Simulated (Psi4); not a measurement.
**A workflow on CHF3 (trifluoromethane)**

We compute a series of 19 runs (BP86/def2-SVP, UBP86/def2-SVP) of CHF3 and its partners. 

Program for the calculation: Psi4 1.11.

**1. The system as given**

CHF3 has 5 atoms, charge 0, and is taken as a singlet. SMILES: `FC(F)F`. The coordinates come from a PBE0-D4/def2-TZVP relaxation.

Bond lengths: F1–C2 1.331 Å, C2–F3 1.331 Å, C2–F4 1.331 Å, C2–H5 1.093 Å. Angles: F1–C2–F3 108.5°, F1–C2–F4 108.5°, F3–C2–F4 108.5°, F1–C2–H5 110.4°, F3–C2–H5 110.4°, F4–C2–H5 110.4°.

**2. A single-point energy at BP86/def2-SVP (density fitting) (run 1)**

Input file calc.py:

```python
import psi4

psi4.set_memory('1600 MB')
psi4.set_num_threads(1)
psi4.set_output_file('output.dat', False)

m = psi4.geometry("""
0 1
F
C 1 1.331379
F 2 1.331384 1 108.51936
F 2 1.331392 1 108.51995 3 117.74182
H 2 1.092561 1 110.40751 3 -121.13036
units angstrom
symmetry c1
""")

psi4.set_options(dict(reference='rks'))

e, wfn = psi4.energy('bp86/def2-SVP', molecule=m, return_wfn=True)
print('E =', round(e, 9))
```

Started as:

```console
$ python calc.py
```

output.dat (excerpt; [...] marks lines left out):

```text
[...]
  Running in c1 symmetry.
[...]
  Nuclear repulsion =  133.952939064774910
[...]
  Multiplicity = 1
[...]
  Nalpha       = 17
  Nbeta        = 17
[...]
    Number of basis functions: 61
[...]
   @DF-RKS iter   1:  -337.92328502024930   -8.51149e-02   6.63692e-03 ADIIS/DIIS
[...]
   @DF-RKS iter   7:  -337.97584610031686   -5.26273e-09   2.00159e-07 DIIS
[...]
    Orbital Energies [Eh]
    ---------------------
    Doubly Occupied:
       1A    -24.318866     2A    -24.318749     3A    -24.318746
       4A    -10.144905     5A     -1.201401     6A     -1.110159
       7A     -1.110156     8A     -0.639104     9A     -0.545354
      10A     -0.531894    11A     -0.531893    12A     -0.405469
      13A     -0.405468    14A     -0.370484    15A     -0.370483
      16A     -0.347583    17A     -0.338482
[...]
  @DF-RKS Final Energy:  -337.97584610031686
   => Energetics <=
    Nuclear Repulsion Energy =            133.9529390647749096
    One-Electron Energy =                -735.2478662844355313
    Two-Electron Energy =                 300.5025303767791343
    DFT Exchange-Correlation Energy =     -37.1834492574353774
    Empirical Dispersion Energy =           0.0000000000000000
    VV10 Nonlocal Energy =                  0.0000000000000000
    Total Energy =                       -337.9758461003168577
[...]
 Multipole Moments:
 ------------------------------------------------------------------------------------
     Multipole            Electronic (a.u.)      Nuclear  (a.u.)        Total (a.u.)
 ------------------------------------------------------------------------------------
 L = 1.  Multiply by 2.5417464519 to convert [e a0] to [Debye]
 Dipole X            :          0.8903165           -1.3257348           -0.4354182
 Dipole Y            :         -0.5377193            0.8006768            0.2629575
 Dipole Z            :         -0.3869702            0.5761993            0.1892291
 Magnitude           :                                                    0.5427185
[...]
```

On the terminal:

```text
E = -337.9758461
```

Wall time 4.2 s (1 thread of Intel Xeon Platinum 8259CL at 2.50GHz (Skylake/Cascade Lake), shared host); peak memory 0.38 GiB.

**3. The distorted shape: the energy at BP86/def2-SVP (density fitting) (run 2)**

Input file calc.inp:

```
memory 1600 MB

molecule {
  0 1
  F
  C 1 1.1317
  F 2 1.331384 1 108.51936
  F 2 1.331392 1 108.51995 3 117.74182
  H 2 1.092561 1 110.4075 3 -121.13036
  units angstrom
  symmetry c1
}

set {
  basis def2-SVP
}

E, wfn = energy('bp86', return_wfn=True)
```

Started as:

```console
$ psi4 -n 1 calc.inp calc.out
```

calc.out (excerpt; [...] marks lines left out):

```text
[...]
  Running in c1 symmetry.
[...]
  Nuclear repulsion =  141.102865453636980
[...]
  Multiplicity = 1
[...]
  Nalpha       = 17
  Nbeta        = 17
[...]
    Number of basis functions: 61
[...]
   @DF-RKS iter   1:  -337.85612844275329    2.84146e-01   7.29580e-03 DIIS/ADIIS
[...]
   @DF-RKS iter   8:  -337.92131215336417   -2.40323e-09   1.52990e-07 DIIS
[...]
    Orbital Energies [Eh]
    ---------------------
    Doubly Occupied:
       1A    -24.356173     2A    -24.295809     3A    -24.295734
       4A    -10.131026     5A     -1.297680     6A     -1.128855
       7A     -1.095806     8A     -0.646488     9A     -0.585930
      10A     -0.559850    11A     -0.554019    12A     -0.421972
      13A     -0.410100    14A     -0.373712    15A     -0.357048
      16A     -0.337400    17A     -0.324693
[...]
  @DF-RKS Final Energy:  -337.92131215336417
   => Energetics <=
    Nuclear Repulsion Energy =            141.1028654536369800
    One-Electron Energy =                -749.0144916486617603
    Two-Electron Energy =                 307.3232064467933924
    DFT Exchange-Correlation Energy =     -37.3328924051327036
    Empirical Dispersion Energy =           0.0000000000000000
    VV10 Nonlocal Energy =                  0.0000000000000000
    Total Energy =                       -337.9213121533641697
[...]
 Multipole Moments:
 ------------------------------------------------------------------------------------
     Multipole            Electronic (a.u.)      Nuclear  (a.u.)        Total (a.u.)
 ------------------------------------------------------------------------------------
 L = 1.  Multiply by 2.5417464519 to convert [e a0] to [Debye]
 Dipole X            :          0.8685230           -1.3257348           -0.4572118
 Dipole Y            :         -0.5245655            0.8006769            0.2761114
 Dipole Z            :         -0.6904089            0.4903939           -0.2000150
 Magnitude           :                                                    0.5703386
[...]
```

Wall time 4.2 s (1 thread of Intel Xeon Platinum 8259CL at 2.50GHz (Skylake/Cascade Lake), shared host); peak memory 0.38 GiB.

Runs 3 to 13 aren't shown in full; the table further down has their settings and results.

[end of part 1 of 2]
